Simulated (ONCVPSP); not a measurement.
**Be, ONCV: a sweep of the debl of the d channel**

Aim: generate and test one potential in full, then change the debl of the d channel and see what happens to hardness, ghosts and transferability.

Program: ONCVPSP 4.0.1. Reference atom: PBE, scalar-relativistic, spherical and spin-unpolarised. All values are calculated.

7 further runs of the same task are left out: 1 that didn't finish, 6 set aside as unsound or not needed.

### Step 1. The design

The settings as typed:

| Item | Value |
| --- | --- |
| element | beryllium (Be, Z = 4) |
| type | optimised norm-conserving Vanderbilt (ONCV) |
| frozen core | [He] |
| valence charge | 2 |
| reference configuration | 2s2 |
| partial waves | 2s: rc 2.10 bohr, ncon 4, nbas 9, qcut 3 1/bohr, 2 projectors, debl 0.8 Ha; p scattering state at 0.35 Ha: rc 1.75 bohr, ncon 4, nbas 9, qcut 5.1 1/bohr, 2 projectors, debl 0.8 Ha; d scattering state at 0.05 Ha: rc 1.70 bohr, ncon 4, nbas 7, qcut 5 1/bohr, 2 projectors, debl 3.9 Ha |
| local potential | polynomial inside 1.20 bohr (lpopt 5, dvloc0 2 Ha) |
| core correction | Teter function fitted to the true core (icmod 2), fcfact 0.6 |

The outer shells as boxes (Hund's rule for the drawing; the calculation is spin-unpolarised):

```
[He] core
2s [↑↓]
```

An earlier all-electron run gives the scale for the radii.

All-electron outer shells of the reference configuration (PBE, scalar-relativistic, ld1.x):

```
shell  level (eV)  outermost node (bohr)  outermost maximum (bohr)
   1s     -106.21                      –                      0.27
   2s       -5.61                   0.59                      2.04
   2p       -2.02                      –                      2.28
```

### Step 2. Generation of the first potential

Be.dat reads:

```
# ATOM AND REFERENCE CONFIGURATION
# atsym  z   nc   nv     iexc    psfile
  Be 4.00    1    1        4      upf
#
#   n    l    f
    1    0    2.00
    2    0    2.00
#
# PSEUDOPOTENTIAL AND OPTIMIZATION
# lmax
    2
#
#   l,   rc,      ep,       ncon, nbas, qcut
    0    2.10    0.00    4    9    3.00
    1    1.75    0.35    4    9    5.10
    2    1.70    0.05    4    7    5.00
#
# LOCAL POTENTIAL
# lloc, lpopt,  rc(5),   dvloc0
    4    5    1.20    2.00
#
# VANDERBILT-KLEINMAN-BYLANDER PROJECTORs
# l, nproj, debl
    0    2    0.80
    1    2    0.80
    2    2    3.90
#
# MODEL CORE CHARGE
# icmod, fcfact, rcfact
    2    0.60    1.00
#
# LOG DERIVATIVE ANALYSIS
# epsh1, epsh2, depsh
   -2.00    5.00    0.02
#
# OUTPUT GRID
# rlmax, drl
    6.00    0.01
#
# TEST CONFIGURATIONS
# ncnf
    4
# nvcnf
#   n    l    f
    1
    2    0    1.00
#
    1
    2    0    1.50
#
    2
    2    0    1.00
    2    1    1.00
#
    2
    2    0    0.00
    2    1    2.00
#
```

On the command line:

```console
oncvpsp.x < Be.dat > Be.out
```

What the program wrote to Be.out (without the consistency checks and plot data):

```text
ONCVPSP  (Optimized Norm-Conservinng Vanderbilt PSeudopotential)
scalar-relativistic version 4.0.1

#   n    l    f        energy (Ha)
    1    0    2.00    -3.9032592E+00
    2    0    2.00    -2.0615309E-01

Reference configufation results
  iterations    23
  all-electron total energy (Ha)   -1.46328711D+01

Begin loop to  construct optimized pseudo wave functions
and semi-local pseudopoentials for all angular momenta

   Wellstate for l =  0  n =  3
     eigenvalue =   0.5938
     asymptotic potential =   1.0938
     half-point radius =  4.2660

Calculating optimized projector #   1

 for l=   0

    Fraction of norm inside rc  0.377100
    Optimizing pswf for qcut=   3.00 a_B^-1,  ecut=   4.51 Ha
    Residual kinetic energy error=  7.28D-04 Ha

    Energy error per electron        Cutoff
         Ha          eV             Ha
         0.01000     0.27211        1.01
         0.00100     0.02721        4.18
         0.00010     0.00272       28.49
         0.00001     0.00027       52.43

Calculating optimized projector #   2

 for l=   0

    Fraction of norm inside rc  0.248291
    Optimizing pswf for qcut=   3.00 a_B^-1,  ecut=   4.51 Ha
    Residual kinetic energy error=  2.37D-03 Ha

    Energy error per electron        Cutoff
         Ha          eV             Ha
         0.01000     0.27211        3.35
         0.00100     0.02721        5.35
         0.00010     0.00272       14.73
         0.00001     0.00027       39.99

WARNING wellstate: moderately localized bound state found for n= 2 l=  1
WARNING scattering state with energy  0.05000000
WARNING will be used for the first projector

   Wellstate for l =  1  n =  2
     eigenvalue =   0.0500
     asymptotic potential =   0.5500
     half-point radius =  3.0357

   Wellstate for l =  1  n =  3
     eigenvalue =   0.8500
     asymptotic potential =   1.3500
     half-point radius =  3.7297

Calculating optimized projector #   1

 for l=   1

    Fraction of norm inside rc  0.412436
    Optimizing pswf for qcut=   5.09 a_B^-1,  ecut=  12.97 Ha
    Residual kinetic energy error=  1.49D-04 Ha

    Energy error per electron        Cutoff
         Ha          eV             Ha
         0.01000     0.27211        6.47
         0.00100     0.02721       10.22
         0.00010     0.00272       14.62
         0.00001     0.00027       78.85

Calculating optimized projector #   2

 for l=   1

    Fraction of norm inside rc  0.282050
    Optimizing pswf for qcut=   5.09 a_B^-1,  ecut=  12.97 Ha
    Residual kinetic energy error=  5.22D-04 Ha

    Energy error per electron        Cutoff
         Ha          eV             Ha
         0.01000     0.27211        8.29
         0.00100     0.02721       12.01
         0.00010     0.00272       18.98
         0.00001     0.00027       43.09

   Wellstate for l =  2  n =  3
     eigenvalue =   0.0500
     asymptotic potential =   0.5500
     half-point radius = 31.3931

   Wellstate for l =  2  n =  5
     eigenvalue =   3.9500
     asymptotic potential =   4.4500
     half-point radius =  3.3083

Calculating optimized projector #   1

 for l=   2

    Fraction of norm inside rc  0.000354
    Optimizing pswf for qcut=   5.00 a_B^-1,  ecut=  12.52 Ha
    Residual kinetic energy error=  7.04D-08 Ha

    Energy error per electron        Cutoff
         Ha          eV             Ha
         0.01000     0.27211        0.17
         0.00100     0.02721        0.51
         0.00010     0.00272        1.55
         0.00001     0.00027        3.36

Calculating optimized projector #   2

 for l=   2

    Fraction of norm inside rc  0.162265
    Optimizing pswf for qcut=   5.00 a_B^-1,  ecut=  12.52 Ha
    Residual kinetic energy error=  3.06D-03 Ha

    Energy error per electron        Cutoff
         Ha          eV             Ha
         0.01000     0.27211        9.14
         0.00100     0.02721       16.13
         0.00010     0.00272       34.98
         0.00001     0.00027       69.38

Construct Vanderbilt / Kleinmman-Bylander projectors

B matrix Hermiticity error, ll=   0
   1   2    1.7932E-05

  Orthonormal projector coefficients  2.8568E+00  8.1355E-01

B matrix Hermiticity error, ll=   1
   1   2    2.1076E-05

  Orthonormal projector coefficients -1.7837E+00 -7.2166E-01

B matrix Hermiticity error, ll=   2
   1   2   -3.3939E-06

  Orthonormal projector coefficients -1.4919E+00 -3.3695E-01

Model core correction analysis
  based on d2Exc/dn_idn_j

d2excae - all-electron derivatives

   -4.636364D-02

d2excps - pseudofunction derivatives with no core correction

   -4.796500D-02

rms 2nd derivative error    1.601359E-03

amplitude prefactor, scale prefactor
   14.6659    1.1300

d2excps - pseudofunction derivatives with core correction

   -4.684415D-02

rms 2nd derivative error    4.805058E-04

Pseudoatom total energy   -1.010866

Diagnostic tests using Vanderbilt-Kleinman-Bylander pseudopotentials
  1 or more projectors used as specified by nproj input data

   l    rcore       rmatch      e in        delta e   norm test  slope test

   0   2.1055991   2.1695296  -0.2061531  -0.0000006   1.0000093   1.0000268
   0   2.1055991   2.1695296   0.5938469   0.0000002   1.0000538   1.0000538

   1   1.7596904   1.8131184   0.0500000   0.0000009   1.0000268   1.0000268
   1   1.7596904   1.8131184   0.8500000   0.0000007   1.0000547   1.0000547

   2   1.7078368   1.7596904   0.0500000   0.0000042   1.0000186   1.0000186
   2   1.7078368   1.7596904   3.9500000  -0.0000054   1.0001710   1.0001710

 Testing for bound ghosts
   n   l    E NL Schr. Eq   E Basis Diag.   E Cutoff

   1   0       -0.206154       -0.199999     78.28

   2   1       -0.074171       -0.034327    127.08

 Testing for highly-localized positive-energy ghosts
       l    <radius>/rc     E Basis Diag.   E Cutoff

Test configuration 0

   n   l     f        eae           eps        diff
   1   0  2.0000   -3.90325919
   2   0  2.0000   -0.20615309   -0.20615373   -6.37D-07

    Total energies and differences
      AE_ref= -1.46328711D+01  AE_tst= -1.46328711D+01  dif=  0.00D+00
      PS_ref= -1.01086641D+00  PS_tst= -1.01086641D+00  dif= -2.44D-15
      PSP excitation error=  2.44D-15

Test configuration 1

   n   l     f        eae           eps        diff
   1   0  2.0000   -4.32864212
   2   0  1.0000   -0.50348368   -0.50358544   -1.02D-04

    Total energies and differences
      AE_ref= -1.46328711D+01  AE_tst= -1.42818952D+01  dif=  3.51D-01
      PS_ref= -1.01086641D+00  PS_tst= -6.59879279D-01  dif=  3.51D-01
      PSP excitation error= -1.12D-05

Test configuration 2

   n   l     f        eae           eps        diff
   1   0  2.0000   -4.10095771
   2   0  1.5000   -0.34904321   -0.34903578    7.43D-06

    Total energies and differences
      AE_ref= -1.46328711D+01  AE_tst= -1.44946650D+01  dif=  1.38D-01
      PS_ref= -1.01086641D+00  PS_tst= -8.72660863D-01  dif=  1.38D-01
      PSP excitation error=  5.56D-07

Test configuration 3

   n   l     f        eae           eps        diff
   1   0  2.0000   -3.95544474
   2   0  1.0000   -0.22655532   -0.22679885   -2.44D-04
   2   1  1.0000   -0.09315356   -0.09332105   -1.67D-04

    Total energies and differences
      AE_ref= -1.46328711D+01  AE_tst= -1.45001177D+01  dif=  1.33D-01
      PS_ref= -1.01086641D+00  PS_tst= -8.78067187D-01  dif=  1.33D-01
      PSP excitation error= -4.58D-05

Test configuration 4

   n   l     f        eae           eps        diff
   1   0  2.0000   -4.00010063
   2   1  2.0000   -0.10800269   -0.10824305   -2.40D-04

    Total energies and differences
      AE_ref= -1.46328711D+01  AE_tst= -1.43663902D+01  dif=  2.66D-01
      PS_ref= -1.01086641D+00  PS_tst= -7.44270935D-01  dif=  2.67D-01
      PSP excitation error= -1.14D-04
```

It took 3.5 s on 1 thread, shared host.

The projector energies used in the p channel were 0.050, 0.850 Ha; the program set a typed value aside.

Partial waves on a coarse radial grid (AE all-electron, PS pseudo):

| r (bohr) | 2s AE | 2s PS |
| --- | --- | --- |
| 0.105 | -0.2015 | 0.0341 |
| 0.210 | -0.2529 | 0.0694 |
| 0.315 | -0.2235 | 0.1060 |
| 0.420 | -0.1525 | 0.1437 |
| 0.525 | -0.0627 | 0.1818 |
| 0.630 | 0.0328 | 0.2206 |
| 0.735 | 0.1266 | 0.2607 |
| 0.840 | 0.2143 | 0.3025 |
| 0.945 | 0.2936 | 0.3454 |
| 1.050 | 0.3636 | 0.3879 |
| 1.155 | 0.4249 | 0.4286 |
| 1.260 | 0.4777 | 0.4669 |
| 1.365 | 0.5222 | 0.5035 |
| 1.470 | 0.5584 | 0.5385 |
| 1.575 | 0.5869 | 0.5710 |
| 1.680 | 0.6084 | 0.5987 |
| 1.785 | 0.6235 | 0.6193 |
| 1.890 | 0.6328 | 0.6318 |
| 1.995 | 0.6371 | 0.6370 |
| 2.100 | 0.6369 | 0.6368 |
| 2.205 | 0.6328 | 0.6328 |
| 2.310 | 0.6254 | 0.6254 |
| 2.415 | 0.6152 | 0.6152 |
| 2.520 | 0.6027 | 0.6027 |
| 2.625 | 0.5882 | 0.5882 |
| 2.730 | 0.5722 | 0.5722 |

Densities times 4π (e/bohr³); a dash where the program caps the true core:

| r (bohr) | pseudo valence | true core | model core |
| --- | --- | --- | --- |
| 0.105 | 0.2115 | – | 4.021 |
| 0.315 | 0.2265 | – | 3.247 |
| 0.525 | 0.2398 | – | 2.099 |
| 0.735 | 0.2516 | 1.888 | 1.063 |
| 0.945 | 0.2672 | 0.4511 | 0.4057 |
| 1.155 | 0.2754 | 0.1108 | 0.1081 |
| 1.365 | 0.2721 | 0.02813 | 0.01694 |
| 1.575 | 0.2628 | 0.007306 | 0.0008499 |
| 1.785 | 0.2408 | 0.001928 | 3.409e-05 |
| 1.995 | 0.2039 | 0.0005153 | 6.798e-05 |
| 2.205 | 0.1647 | 0.0001394 | 4.463e-06 |
| 2.415 | 0.1298 | 3.799e-05 | 2.675e-06 |
| 2.625 | 0.1004 | 1.044e-05 | 2.643e-06 |

### Step 3. Transferability, from the output's test configurations

The tests as a table, with energies relative to 2s2.

| valence configuration | charge | ΔE all-electron (eV) | error AE − PS (meV) |
| --- | --- | --- | --- |
| 2s1 | +1 | 9.551 | -0.3 |
| 2s1.5 | +0.5 | 3.761 | 0.0 |
| 2s1 2p1 | 0 | 3.612 | -1.2 |
| 2s0 2p2 | 0 | 7.251 | -3.1 |

### Step 4. Does it scatter like the atom?

Taken from the files of the generation run. The phase is arctan(r·R′/R) of the radial function R, unwrapped, with energies in Ha. A pole is an energy at which the radial function vanishes at the test radius. The pseudo phase is shifted by a multiple of π to meet the all-electron one at the reference energy. Levels narrower than the energy grid can be missing from the poles. The last column is the largest difference on the grid between −0.5 and +0.5 Ha.

| channel | radius (bohr) | reference (Ha) | poles AE | poles PS | window around the reference with phases within 0.05 rad (Ha) | largest difference near zero (rad) |
| --- | --- | --- | --- | --- | --- | --- |
| s | 2.13 | -0.21 | 0.92 | 0.92, 4.32 | below 2.3 | 0.000 |
| p | 1.78 | 0.05 | 1.33 | 1.33 | the whole range | 0.000 |
| d | 1.73 | 0.05 | 4.12 | 4.12 | the whole range | 0.000 |

Phases (rad) along the scan:

| E (Ha) | s AE | s PS | p AE | p PS |
| --- | --- | --- | --- | --- |
| -1.98 | 1.204 | 1.203 | 1.149 | 1.149 |
| -1.62 | 1.129 | 1.129 | 1.077 | 1.077 |
| -1.26 | 1.000 | 0.999 | 0.964 | 0.964 |
| -0.90 | 0.722 | 0.721 | 0.764 | 0.764 |
| -0.54 | 0.013 | 0.013 | 0.359 | 0.359 |
| -0.18 | -0.882 | -0.882 | -0.356 | -0.356 |
| 0.18 | -1.278 | -1.278 | -0.960 | -0.960 |
| 0.54 | -1.456 | -1.456 | -1.267 | -1.267 |
| 0.90 | -1.567 | -1.567 | -1.436 | -1.436 |
| 1.26 | -1.657 | -1.657 | -1.551 | -1.551 |
| 1.62 | -1.755 | -1.757 | -1.647 | -1.647 |
| 1.98 | -1.901 | -1.912 | -1.748 | -1.747 |
| 2.34 | -2.222 | -2.296 | -1.882 | -1.881 |
| 2.70 | -3.188 | -3.505 | -2.121 | -2.117 |
| 3.06 | -4.087 | -4.257 | -2.689 | -2.674 |
| 3.42 | -4.376 | -4.484 | -3.649 | -3.625 |
| 3.78 | -4.500 | -4.595 | -4.156 | -4.142 |
| 4.14 | -4.571 | -4.675 | -4.365 | -4.355 |
| 4.50 | -4.618 | -4.755 | -4.474 | -4.466 |
| 4.86 | -4.654 | -4.884 | -4.543 | -4.535 |

### Step 5. Convergence and ghost test

From the same output: the cutoffs (Ha) at which the residual kinetic energy of the hardest occupied pseudo-wave falls to 1 and 0.1 mHa per electron are 4.2 Ha and 28 Ha.

The program's own ghost test: no bound ghost flagged; no localised positive-energy state flagged.

Cutoff (Ha) at which the first wave of each channel reaches a given error (Ha per electron):

| error | s | p | d |
| --- | --- | --- | --- |
| 1.0e-02 | 1.0 | 6.5 | 0.2 |
| 3.2e-03 | 3.0 | 8.5 | 0.3 |
| 1.0e-03 | 4.2 | 10.2 | 0.5 |
| 3.2e-04 | 8.4 | 11.8 | 1.0 |
| 1.0e-04 | 28.5 | 14.6 | 1.5 |
| 3.2e-05 | 47.4 | 40.2 | 2.3 |
| 1.0e-05 | 52.4 | 78.9 | 3.4 |

(Continued in part 2 of 2.)
